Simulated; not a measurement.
**Ba2LuRuO6 (database structure): how the settings move a single-point run**

Aim: see which settings change the result for Ba2LuRuO6 (database structure), by how much, and at what cost.

Computed with an electronic-structure code (reference: DFT r2SCAN, plane waves, PAW, scalar-relativistic, no spin polarisation, unless a step's input says otherwise).

## (1) The structure to begin with

It takes space group Fm-3m (No. 225, cubic). The conventional cell has a = 8.366 Å, b = 8.366 Å, c = 8.366 Å, α = 90.00°, β = 90.00°, γ = 90.00°. Lu (site symmetry m-3m) is surrounded by 6 O at 2.20 Å. O (site symmetry 4mm) is surrounded by 1 Ru at 1.98 Å and 1 Lu at 2.20 Å. Ru (site symmetry m-3m) has 6 O at 1.98 Å as nearest neighbours. Around Ba (site symmetry -43m) lie 12 O at 2.96 Å.

As a file:

```
CELL_PARAMETERS angstrom
0.00000 4.18289 4.18289
4.18289 0.00000 4.18289
4.18289 4.18289 0.00000
ATOMIC_POSITIONS crystal
Lu 0.00000 0.00000 0.00000
O 0.73690 0.26310 0.26310
O 0.26310 0.73690 0.26310
O 0.26310 0.73690 0.73690
O 0.73690 0.26310 0.73690
O 0.26310 0.26310 0.73690
O 0.73690 0.73690 0.26310
Ru 0.50000 0.50000 0.50000
Ba 0.25000 0.25000 0.25000
Ba 0.75000 0.75000 0.75000
```

## (2) Baseline

The input, input.yaml:

```yaml
crystal:
  lattice:
    - [0.0, 4.182892, 4.182892]
    - [4.182892, 0.0, 4.182892]
    - [4.182892, 4.182892, 0.0]
  atoms:
    - { symbol: Lu, position: [0.0, 0.0, 0.0] }
    - { symbol: O, position: [0.7369, 0.2631, 0.2631] }
    - { symbol: O, position: [0.2631, 0.7369, 0.2631] }
    - { symbol: O, position: [0.2631, 0.7369, 0.7369] }
    - { symbol: O, position: [0.7369, 0.2631, 0.7369] }
    - { symbol: O, position: [0.2631, 0.2631, 0.7369] }
    - { symbol: O, position: [0.7369, 0.7369, 0.2631] }
    - { symbol: Ru, position: [0.5, 0.5, 0.5] }
    - { symbol: Ba, position: [0.25, 0.25, 0.25] }
    - { symbol: Ba, position: [0.75, 0.75, 0.75] }
  symmetry: { tolerance: 0.0003 }
kpoints:
  mp_grid: { grid: [4, 4, 4], shift: [0, 0, 0] }
magnetization:
  spin_polarized: false
scf:
  occupations: { method: fermi_dirac }
hamiltonian:
  pseudopotentials: { kind: paw }
  xc: r2scan
basis:
  ecutwfc: 500
output:
  forces: true
  stress: true
  eigenvalues: true
```

On the command line:

```console
$ dft run input.yaml --threads 1 --pin off --max-ram 2560MiB --backend cpu --events-out ev --progress --plain --runs-dir out
```

## (3) Changing settings: mixing.algorithm anderson, mixing.beta 0.7

Edit input.yaml of step 2 so:

```diff
@@ -23,2 +23,3 @@
   occupations: { method: fermi_dirac }
+  mixing: { algorithm: anderson, beta: 0.7 }
 hamiltonian:
@@ -32 +33,5 @@
   eigenvalues: true
+  write_density: true
+  write_potential: true
+  elf: true
+  volumetric_format: npy
```

## (4) Changed: scf.algorithm direct_min

Edit input.yaml of step 2 so:

```diff
@@ -23,2 +23,3 @@
   occupations: { method: fermi_dirac }
+  algorithm: direct_min
 hamiltonian:
@@ -32 +33,5 @@
   eigenvalues: true
+  write_density: true
+  write_potential: true
+  elf: true
+  volumetric_format: npy
```

## (5) Changed: mixing.algorithm broyden, mixing.beta 0.2, mixing.ndim 2, hubbard.sites [{species: Ru, l: d, u_eff: 3.0}], hubbard.double_counting fll

Edit input.yaml of step 2 so:

```diff
@@ -23,2 +23,3 @@
   occupations: { method: fermi_dirac }
+  mixing: { algorithm: broyden, beta: 0.2, ndim: 2 }
 hamiltonian:
@@ -26,2 +27,3 @@
   xc: r2scan
+  hubbard: { sites: [{ species: Ru, l: d, u_eff: 3.0 }], double_counting: fll }
 basis:
```

## (6) Changed: xc_grid 3

Edit input.yaml of step 2 so:

```diff
@@ -28,2 +28,3 @@
   ecutwfc: 500
+  xc_grid: 3
 output:
@@ -32 +33,5 @@
   eigenvalues: true
+  write_density: true
+  write_potential: true
+  elf: true
+  volumetric_format: npy
```

Q: Predict the outcome of this session. Wanted: for each run, ending; energy change; pressure; gap; force.

**Answer**, as computed:

| run | ending | energy change | pressure (GPa) | gap (eV) | force (eV/Å) | cycles | time |
| --- | --- | --- | --- | --- | --- | --- | --- |
| reference | converged | 0 | -5.4 | 0.00 | 0.17 | 10 | 7.2 s |
| 1: mixing.algorithm anderson, mixing.beta 0.7 | converged | 0.0 meV/atom | -5.4 | 0.00 | 0.17 | 12 | 9.3 s |
| 2: scf.algorithm direct_min | converged | 0.0 meV/atom | -5.4 | 0.00 | 0.17 | 8 | 26 s |
| 3: mixing.algorithm broyden, mixing.beta 0.2, mixing.ndim 2, hubbard.sites [{species: Ru, l: d, u_eff: 3.0}], hubbard.double_counting fll | converged | +323.6 meV/atom (U changed: no physical gain or loss) | -5.1 | 0.00 | 0.05 | 26 | 15 s |
| 4: xc_grid 3 | converged | 0.0 meV/atom | -5.4 | 0.00 | 0.17 | 10 | 7.3 s |

Times don't compare one to one where runs were asked for different outputs or read a saved state (see the inputs); cycles may leave out searches for a lower state.

Residual by cycle in the longest SCF loop of each run; runs are numbered as in the table. The quantity is the density residual dr2, in eV.

| cycle | reference | run 1 | run 2 | run 3 | run 4 |
| --- | --- | --- | --- | --- | --- |
| 1 | 0.262 | 0.262 | 0.275 | 129 | 0.262 |
| 3 | 0.0175 | 0.0275 | 0.0305 | 8.82 | 0.0175 |
| 6 | 1.5e-4 | 2.1e-4 | 5.2e-7 | 0.186 | 1.5e-4 |
| 8 | 1.4e-6 | 2.4e-6 | 5.1e-10 | 0.036 | 1.4e-6 |
| 10 | 8.4e-9 | 1.1e-7 | - | 0.00602 | 8.4e-9 |
| 12 | - | 2.7e-8 | - | 8.8e-4 | - |
| 15 | - | - | - | 6.2e-5 | - |
| 17 | - | - | - | 8.1e-6 | - |
| 19 | - | - | - | 3.0e-6 | - |
| 21 | - | - | - | 4.1e-7 | - |
| 24 | - | - | - | 6.3e-8 | - |
| 26 | - | - | - | 2.7e-8 | - |

What this shows: Of the converged runs whose energies compare with the reference's, none moves it noticeably. A changed U is a change of model: its shifts are not errors of convergence. The reference leaves spin out although Ru can carry a moment, so its state need not be the lowest.

The reference is no final answer either: its mesh is coarse for a cell with so small a gap or none.

Timing: 5 timed runs behind this (inputs of 10 atoms) took 7.2 to 26 s of wall time each (median 9.3 s), on one thread of Intel Xeon 6975P-C (Granite Rapids). The hosts were shared, so the times are rough. The program was a development build.
